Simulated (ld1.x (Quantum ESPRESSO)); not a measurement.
# A PAW potential for Au, from input to tests

Task: generate the file, and judge it by its errors in other configurations, its logarithmic derivatives, its ghosts and its cutoff.

The numbers are computed with ld1.x (Quantum ESPRESSO) 7.5 (PBE, scalar-relativistic, spin-unpolarised reference atom).

### 1 The design

Typed settings, in words:

```json
{
  "element": "gold (Au, Z = 79)",
  "type": "PAW",
  "frozen core": "[Kr] 4d10 4f14",
  "valence charge": "19",
  "reference configuration": "5s2 5p6 5d10 6s0 6p0 (charge +1)",
  "partial waves": "5s (bound): rcut 1.20, rcutus 1.45 bohr; 6s (bound, empty): rcut 1.20, rcutus 1.45 bohr; 5p (bound): rcut 1.70, rcutus 1.80 bohr; 6p (bound, empty): rcut 1.70, rcutus 1.80 bohr; 5d (bound): rcut 2.05, rcutus 2.40 bohr; 5d channel at -0.65 Ry: rcut 2.05, rcutus 2.40 bohr",
  "local potential": "all-electron potential smoothed inside 2.30 bohr (lloc = -2)",
  "core correction": "Bessel-smoothed model core, default radius (core density twice the valence density)",
  "augmentation charge": "BESSEL, radius 1.00 bohr"
}
```

The nodes and maxima of the atom's own shells, from an earlier all-electron run, set the scale for the radii.

All-electron outer shells of the reference configuration (PBE, scalar-relativistic, ld1.x):

```tsv
shell	level (eV)	outermost node (bohr)	outermost maximum (bohr)
4d	-334.36	0.20	0.41
5s	-116.88	0.48	0.84
4f	-89.58	–	0.37
5p	-68.34	0.52	0.96
5d	-15.33	0.56	1.21
6s	-13.21	1.11	2.24
6p	-6.71	1.31	3.06
```

### 2 Generation

The input, Au.in:

```
 &input
   title='Au', zed=79., rel=1, dft='PBE', iswitch=3,
   config='[Xe] 4f14 5d10 6s0 6p0',
   nld=3, rlderiv=2.60, eminld=-11.0, emaxld=5.0, deld=0.04
 /
 &inputp
   pseudotype=3, lpaw=.true., tm=.true., lloc=-2, rcloc=2.30,
   nlcc=.true., new_core_ps=.true.,
   which_augfun='BESSEL', rmatch_augfun=1.00,
   file_pseudopw='Au.UPF', file_wfcaegen='ae.wfc', file_wfcncgen='nc.wfc', file_beta='beta', file_chi='chi', file_wfcusgen='us.wfc'
 /
6
5S  1  0   2.00   0.00  1.20  1.45  0.0
6S  2  0   0.00   0.00  1.20  1.45  0.0
5P  2  1   6.00   0.00  1.70  1.80  0.0
6P  3  1   0.00   0.00  1.70  1.80  0.0
5D  3  2  10.00   0.00  2.05  2.40  0.0
5D  3  2   0.00  -0.65  2.05  2.40  0.0
 &test
   configts(1)='5s2 5p6 5d10 6s0 6p0'
 /
```

The run is started by

```console
$ ld1.x < Au.in > Au.out
```

The output, Au.out (without the banner and most projector matrices):

```text
     Program LD1 v.7.5
     --------------------------- All-electron run ----------------------------

     Au
     scalar relativistic calculation

     atomic number is 79.00
     dft =PBE   lsd =0 sic =0 latt =0  beta=0.20 tr2=1.0E-14
     Exchange-correlation= PBE
                           (   1   4   3   4   0   0   0)
     mesh =1279 r(mesh) = 100.03820 a.u. xmin = -7.00 dx = 0.01250
     1 Ry =  13.60569312 eV, c = 137.03599908

     n l     nl                  e(Ry)          e(Ha)          e(eV)
     1 0     1S 1( 2.00)     -5938.4762     -2969.2381    -80797.0841
     2 0     2S 1( 2.00)     -1048.2641      -524.1321    -14262.3597
     2 1     2P 1( 6.00)      -906.1551      -453.0776    -12328.8683
     3 0     3S 1( 2.00)      -247.8907      -123.9453     -3372.7244
     3 1     3P 1( 6.00)      -206.6805      -103.3402     -2812.0311
     4 0     4S 1( 2.00)       -54.2918       -27.1459      -738.6775
     4 1     4P 1( 6.00)       -40.7820       -20.3910      -554.8674
     3 2     3D 1(10.00)      -162.7070       -81.3535     -2213.7418
     5 0     5S 1( 2.00)        -8.5903        -4.2952      -116.8776
     5 1     5P 1( 6.00)        -5.0231        -2.5116       -68.3434
     4 2     4D 1(10.00)       -24.5747       -12.2873      -334.3554
     4 3     4F 1(14.00)        -6.5842        -3.2921       -89.5821
     5 2     5D 1(10.00)        -1.1266        -0.5633       -15.3279
     6 0     6S 1( 0.00)        -0.9710        -0.4855       -13.2112
     6 1     6P 1( 0.00)        -0.4933        -0.2467        -6.7121

     final scf error:  2.7E-15 reached in  32 iterations

     Etot =  -38023.059216 Ry,  -19011.529608 Ha, -517330.075284 eV

     Ekin =   42555.037056 Ry,   21277.518528 Ha,  578990.775021 eV
     Encl =  -94577.452851 Ry,  -47288.726425 Ha,-1286791.799840 eV
     Eh   =   14723.534594 Ry,    7361.767297 Ha,  200323.893372 eV
     Exc  =    -724.178015 Ry,    -362.089007 Ha,   -9852.943837 eV

     normalization and overlap integrals

     s(1S/1S) =  1.000000  <r> =   0.0169  <r2> =    0.0004  r(max) =   0.0104
     s(2S/2S) =  1.000000  <r> =   0.0711  <r2> =    0.0060  r(max) =   0.0604
     s(2P/2P) =  1.000000  <r> =   0.0642  <r2> =    0.0050  r(max) =   0.0501
     s(3S/3S) =  1.000000  <r> =   0.1838  <r2> =    0.0386  r(max) =   0.1704
     s(3P/3P) =  1.000000  <r> =   0.1851  <r2> =    0.0397  r(max) =   0.1683
     s(4S/4S) =  1.000000  <r> =   0.4070  <r2> =    0.1869  r(max) =   0.3841
     s(4P/4P) =  1.000000  <r> =   0.4335  <r2> =    0.2136  r(max) =   0.4038
     s(3D/3D) =  1.000000  <r> =   0.1677  <r2> =    0.0329  r(max) =   0.1378
     s(5S/5S) =  1.000000  <r> =   0.9275  <r2> =    0.9654  r(max) =   0.8441
     s(5P/5P) =  1.000000  <r> =   1.0737  <r2> =    1.3049  r(max) =   0.9565
     s(4D/4D) =  1.000000  <r> =   0.4584  <r2> =    0.2428  r(max) =   0.4088
     s(4F/4F) =  1.000000  <r> =   0.4987  <r2> =    0.3016  r(max) =   0.3746
     s(5D/5D) =  1.000000  <r> =   1.5751  <r2> =    2.9590  r(max) =   1.2129
     s(6S/6S) =  1.000000  <r> =   2.6436  <r2> =    7.9325  r(max) =   2.2379
     s(6P/6P) =  1.000000  <r> =   3.6529  <r2> =   15.2447  r(max) =   3.0589

     ------------------------ End of All-electron run ------------------------

     --------------------- Generating PAW atomic setup --------------------

      Generating local potential from pseudized AE potential:
      Matching radius rcloc =   2.3000
      Enforcing V''(0)=0 (lloc=-2)

      Local pseudo, rcloc= 2.295 Estimated cut-off energy=     6.07 Ry

      Computing core charge for nlcc:

       r > 0.74 : true rho core
      Core charge pseudized with two Bessel functions
      Integrated core pseudo-charge :  32.00
      Wfc-us  5S rcutus= 1.463  Estimated cut-off energy=    25.88 Ry
      Wfc-us  6S rcutus= 1.463  Estimated cut-off energy=    51.71 Ry
      Wfc-us  5P rcutus= 1.787  Estimated cut-off energy=    27.18 Ry
      Wfc-us  6P rcutus= 1.787  Estimated cut-off energy=    50.50 Ry
      Wfc-us  5D rcutus= 2.412  Estimated cut-off energy=    20.48 Ry
      Wfc-us  5D rcutus= 2.412  Estimated cut-off energy=   408.27 Ry

     Required augmentation: BESSEL   radius:    1.000000
     Suggested rho cutoff for augmentation:  98.19 Ry

     Estimated PAW energy = -961.752801 Ryd

     The PAW screened D coefficients
    -7.26525    -1.71276     0.00000     0.00000     0.00000     0.00000
    -1.71276    -1.12663     0.00000     0.00000     0.00000     0.00000
     0.00000     0.00000    -5.73067    -1.55216     0.00000     0.00000
     0.00000     0.00000    -1.55216    -1.59126     0.00000     0.00000
     0.00000     0.00000     0.00000     0.00000    -1.52062    -0.50855
     0.00000     0.00000     0.00000     0.00000    -0.50855    -1.10856

     The PAW descreened D coefficients (US)
    -7.96085    -2.60938     0.00000     0.00000     0.00000     0.00000
    -2.60938    -1.64429     0.00000     0.00000     0.00000     0.00000
     0.00000     0.00000    -2.31051    -2.49414     0.00000     0.00000
     0.00000     0.00000    -2.49414    -2.61613     0.00000     0.00000
     0.00000     0.00000     0.00000     0.00000     3.77534     6.10724
     0.00000     0.00000     0.00000     0.00000     6.10724     2.30200

     ------------------- End of pseudopotential generation -------------------

     [... the all-electron block is printed once more ...]


     Computing logarithmic derivative in   2.58396
     Computing logarithmic derivative in   2.58396
     Computing the partial wave expansion
     R is outside the sphere for l=    0 j= 0.00
     R is outside the sphere for l=    0 j= 0.00
     R is outside the sphere for l=    1 j= 0.00
     R is outside the sphere for l=    1 j= 0.00
     R is outside the sphere for l=    2 j= 0.00
     R is outside the sphere for l=    2 j= 0.00

     ---------------------- Testing the pseudopotential ----------------------

     Au
     scalar relativistic calculation

     atomic number is 79.00   valence charge is 19.00
     dft = SLA  PW   PBX  PBC   lsd =0 sic =0 latt =0  beta=0.20 tr2=1.0E-14
     mesh =1279 r(mesh) = 100.03820 xmin = -7.00 dx = 0.01250

     n l     nl             e AE (Ry)        e PS (Ry)    De AE-PS (Ry)
     1 0     5S   1( 2.00)       -8.59035       -8.59035        0.00000
     2 1     5P   1( 6.00)       -5.02315       -5.02315       -0.00000
     3 2     5D   1(10.00)       -1.12658       -1.12658        0.00000
     2 0     6S   1( 0.00)       -0.97100       -0.97101        0.00000
     3 1     6P   1( 0.00)       -0.49333       -0.49333       -0.00000

     eps = 8.4E-15  iter =  8

     Etot =  -38023.059216 Ry,  -19011.529608 Ha, -517330.075284 eV
     Etotps =  -961.752789 Ry,    -480.876394 Ha,  -13085.313301 eV

     Ekin =     459.750262 Ry,     229.875131 Ha,    6255.220973 eV
     Encl =    -919.333763 Ry,    -459.666881 Ha,  -12508.173052 eV
     Ehrt =     222.008728 Ry,     111.004364 Ha,    3020.582618 eV
     Ecxc =    -724.178015 Ry,    -362.089008 Ha,   -9852.943840 eV
     (Ecc =    -146.489681 Ry,     -73.244840 Ha,   -1993.093640 eV)

     ---------------------- End of pseudopotential test ----------------------
```

Run time: 1.6 s. Hardware: 1 thread of Neoverse-V1, shared host. (Generation and the later configuration tests together.)

Partial waves on a coarse radial grid (AE all-electron, PS pseudo):

| r (bohr) | 6s AE | 6s PS | 5s AE | 5s PS |
| --- | --- | --- | --- | --- |
| 0.120 | -0.1381 | -0.2545 | 0.4379 | 0.4388 |
| 0.240 | 0.1058 | -0.4684 | -0.3216 | 0.8364 |
| 0.360 | 0.1916 | -0.6104 | -0.6427 | 1.1575 |
| 0.480 | -0.0324 | -0.6645 | 0.0081 | 1.3775 |
| 0.600 | -0.2481 | -0.6320 | 0.7151 | 1.4860 |
| 0.720 | -0.3338 | -0.5290 | 1.1247 | 1.4871 |
| 0.840 | -0.2982 | -0.3800 | 1.2467 | 1.3977 |
| 0.960 | -0.1856 | -0.2103 | 1.1846 | 1.2439 |
| 1.080 | -0.0378 | -0.0401 | 1.0324 | 1.0554 |
| 1.200 | 0.1160 | 0.1184 | 0.8525 | 0.8604 |
| 1.320 | 0.2590 | 0.2599 | 0.6792 | 0.6807 |
| 1.440 | 0.3827 | 0.3827 | 0.5278 | 0.5278 |
| 1.560 | 0.4842 | 0.4842 | 0.4029 | 0.4029 |
| 1.680 | 0.5636 | 0.5636 | 0.3036 | 0.3036 |
| 1.800 | 0.6225 | 0.6225 | 0.2266 | 0.2266 |
| 1.920 | 0.6634 | 0.6634 | 0.1677 | 0.1677 |
| 2.040 | 0.6887 | 0.6887 | 0.1234 | 0.1234 |
| 2.160 | 0.7011 | 0.7011 | 0.0904 | 0.0904 |
| 2.280 | 0.7026 | 0.7026 | 0.0659 | 0.0659 |
| 2.400 | 0.6956 | 0.6956 | 0.0479 | 0.0479 |
| 2.520 | 0.6816 | 0.6816 | 0.0348 | 0.0348 |
| 2.640 | 0.6624 | 0.6624 | 0.0251 | 0.0251 |
| 2.760 | 0.6392 | 0.6392 | 0.0181 | 0.0181 |
| 2.880 | 0.6132 | 0.6132 | 0.0131 | 0.0131 |
| 3.000 | 0.5851 | 0.5851 | 0.0094 | 0.0094 |
| 3.120 | 0.5559 | 0.5559 | 0.0068 | 0.0068 |

### 3 Transferability test

The input, Au.test.in:

```
 &input
   title='Au', zed=79., rel=1, dft='PBE', iswitch=2,
   config='[Xe] 4f14 5d10 6s0 6p0'
 /
 &test
   file_pseudo='Au.UPF', nconf=8,
   configts(1)='5s2 5p6 5d10 6s0 6p0',
   configts(2)='5s2 5p6 5d10 6s1 6p0',
   configts(3)='5s2 5p6 5d9 6s0 6p0',
   configts(4)='5s2 5p6 5d8 6s0 6p0',
   configts(5)='5s2 5p6 5d10 6s0.5 6p0',
   configts(6)='5s2 5p6 5d9 6s1 6p1',
   configts(7)='5s2 5p6 5d9 6s1 6p0',
   configts(8)='5s2 5p6 5d9 6s2 6p0'
 /
```

The run is started by

```console
$ ld1.x < Au.test.in > Au.test.out
```

Au.test.out, the pseudopotential blocks, each with the warnings that came before it:

```text
     ---------------------- Testing the pseudopotential ----------------------

     Au
     scalar relativistic calculation

     atomic number is 79.00   valence charge is 19.00
     dft =SLA  PW   PBX  PBC   lsd =0 sic =0 latt =0  beta=0.20 tr2=1.0E-14
     mesh =1279 r(mesh) = 100.03820 xmin = -7.00 dx = 0.01250

     n l     nl             e AE (Ry)        e PS (Ry)    De AE-PS (Ry)
     1 0     5S   1( 2.00)       -8.59035       -8.59035        0.00000
     2 1     5P   1( 6.00)       -5.02315       -5.02315       -0.00000
     3 2     5D   1(10.00)       -1.12658       -1.12658        0.00000
     2 0     6S   1( 0.00)       -0.97100       -0.97101        0.00000
     3 1     6P   1( 0.00)       -0.49333       -0.49333       -0.00000

     eps = 8.4E-15  iter =  8

     Etot =  -38023.059216 Ry,  -19011.529608 Ha, -517330.075284 eV
     Etotps =  -961.752789 Ry,    -480.876394 Ha,  -13085.313301 eV

     Ekin =     459.750262 Ry,     229.875131 Ha,    6255.220973 eV
     Encl =    -919.333763 Ry,    -459.666881 Ha,  -12508.173052 eV
     Ehrt =     222.008728 Ry,     111.004364 Ha,    3020.582618 eV
     Ecxc =    -724.178015 Ry,    -362.089008 Ha,   -9852.943840 eV
     (Ecc =    -146.489681 Ry,     -73.244840 Ha,   -1993.093640 eV)

     ---------------------- End of pseudopotential test ----------------------

     Warning: n=1, l=0 expected 0 nodes, found 1
     ---------------------- Testing the pseudopotential ----------------------

     Au
     [...]
     n l     nl             e AE (Ry)        e PS (Ry)    De AE-PS (Ry)
     1 0     5S   1( 2.00)       -7.96492       -7.95518       -0.00974  !
     2 1     5P   1( 6.00)       -4.39388       -4.38555       -0.00833  !
     3 2     5D   1(10.00)       -0.50544       -0.50150       -0.00395
     2 0     6S   1( 1.00)       -0.42349       -0.42228       -0.00122
     3 1     6P   1( 0.00)       -0.05661       -0.05643       -0.00017

     eps = 3.8E-15  iter = 18

     Etot =  -38023.750736 Ry,  -19011.875368 Ha, -517339.483893 eV
     Etotps =  -962.443742 Ry,    -481.221871 Ha,  -13094.714205 eV
     dEtot_ae =      -0.691520 Ry
     dEtot_ps =      -0.690954 Ry,   Delta E=      -0.000566 Ry

     [...]
     ---------------------- End of pseudopotential test ----------------------
```

6 tests gave no usable energy difference (5s2 5p6 5d9 6s0 6p0; 5s2 5p6 5d8 6s0 6p0; 5s2 5p6 5d10 6s0.5 6p0; 5s2 5p6 5d9 6s1 6p1; others); the test run stopped with "negative rho".

Excitation and ionisation energies from 5s2 5p6 5d10 6s0 6p0, with the error of the potential. A star marks tests that logged a warning.

```csv
valence configuration,charge,ΔE all-electron (eV),error AE − PS (meV)
5s2 5p6 5d10 6s1 6p0 *,0,-9.409,-7.7
```

### 4 Scattering by logarithmic derivatives

Taken from the files of the generation run. The phase is arctan(r·u′/u) with u = r·R, unwrapped, with energies in Ry. A pole is an energy at which the radial function vanishes at the test radius. The pseudo phase is shifted by a multiple of π to meet the all-electron one at the reference energy. Levels narrower than the energy grid can be missing from the poles. Left out: d, where the overlap operator is not positive , so their phases aren't trusted. The last column is the largest difference on the grid between −1 and +1 Ry.

| channel | radius (bohr) | reference (Ry) | poles AE | poles PS | window around the reference with phases within 0.05 rad (Ry) | largest difference near zero (rad) |
| --- | --- | --- | --- | --- | --- | --- |
| s | 2.58 | -0.97 | -8.58, 1.00 | -8.58, 1.01 | the whole range | 0.000 |
| p | 2.58 | -0.49 | -4.99, 2.77 | -4.99, 2.79 | the whole range | 0.001 |

Phases (rad) along the scan:

```csv
E (Ry),p AE,p PS,s AE,s PS
-11.00,1.447,1.447,1.444,1.444
-10.52,1.444,1.444,1.441,1.441
-10.04,1.440,1.440,1.437,1.437
-9.56,1.436,1.437,1.433,1.433
-9.08,1.432,1.432,1.427,1.427
-8.60,1.428,1.428,1.131,1.130
-8.12,1.422,1.423,-1.719,-1.719
-7.64,1.417,1.417,-1.726,-1.726
-7.16,1.410,1.410,-1.734,-1.734
-6.68,1.402,1.402,-1.742,-1.742
-6.20,1.391,1.391,-1.751,-1.750
-5.72,1.375,1.375,-1.761,-1.761
-5.24,1.317,1.317,-1.774,-1.774
-4.76,-1.727,-1.727,-1.789,-1.789
-4.28,-1.767,-1.767,-1.808,-1.808
-3.80,-1.790,-1.790,-1.834,-1.834
-3.32,-1.813,-1.813,-1.869,-1.869
-2.84,-1.843,-1.843,-1.922,-1.922
-2.36,-1.883,-1.882,-2.011,-2.010
-1.88,-1.940,-1.940,-2.191,-2.191
-1.40,-2.034,-2.034,-2.691,-2.691
-0.92,-2.214,-2.214,-3.788,-3.788
-0.44,-2.644,-2.644,-4.349,-4.349
0.04,-3.554,-3.553,-4.549,-4.549
0.52,-4.186,-4.185,-4.649,-4.648
1.00,-4.438,-4.437,-4.712,-4.712
1.48,-4.560,-4.559,-4.760,-4.759
1.96,-4.633,-4.633,-4.801,-4.801
2.44,-4.684,-4.683,-4.843,-4.842
2.92,-4.724,-4.723,-4.890,-4.889
3.40,-4.758,-4.757,-4.951,-4.950
3.88,-4.791,-4.789,-5.043,-5.040
4.36,-4.826,-4.822,-5.210,-5.205
4.84,-4.865,-4.859,-5.603,-5.592
```

### 5 Plane-wave convergence, by spherical Bessel functions

This step uses the generator's waves and projectors in a separate script. Basis: spherical Bessel functions vanishing at 20 bohr, q² up to the cutoff; potential fixed at the reference.

No cutoffs are read. The overlap operator is not positive in d (lowest eigenvalue -0.141), so the test is not defined there. The ghost test is not conclusive.

### 6 What came out

| quantity | value |
| --- | --- |
| cutoffs | not determined |
| bound ghosts | not determined |
| largest test error (AE − PS) | -7.7 meV, for 5s2 5p6 5d10 6s1 6p0 (this test logged a warning) (6 tests unsolved) |
| largest phase difference near zero energy, channels read | 0.001 rad |
| lowest eigenvalue of the overlap (Bessel basis) | -0.141 (d) |

What this shows: The overlap operator is not positive definite in d, so a plane-wave run would break down once the basis is large enough. By total energies transferability is good where solved: the largest error is 7.7 meV on 9.4 eV, for 5s2 5p6 5d10 6s1 6p0. The test run broke off, so later configurations gave nothing; the verdict rests on few tests. No cutoffs are read. Ghosts could not be judged. Near zero energy the phases of the channels with partial waves that could be evaluated agree within 0.001 rad. All of this concerns the isolated atom, not yet a solid.
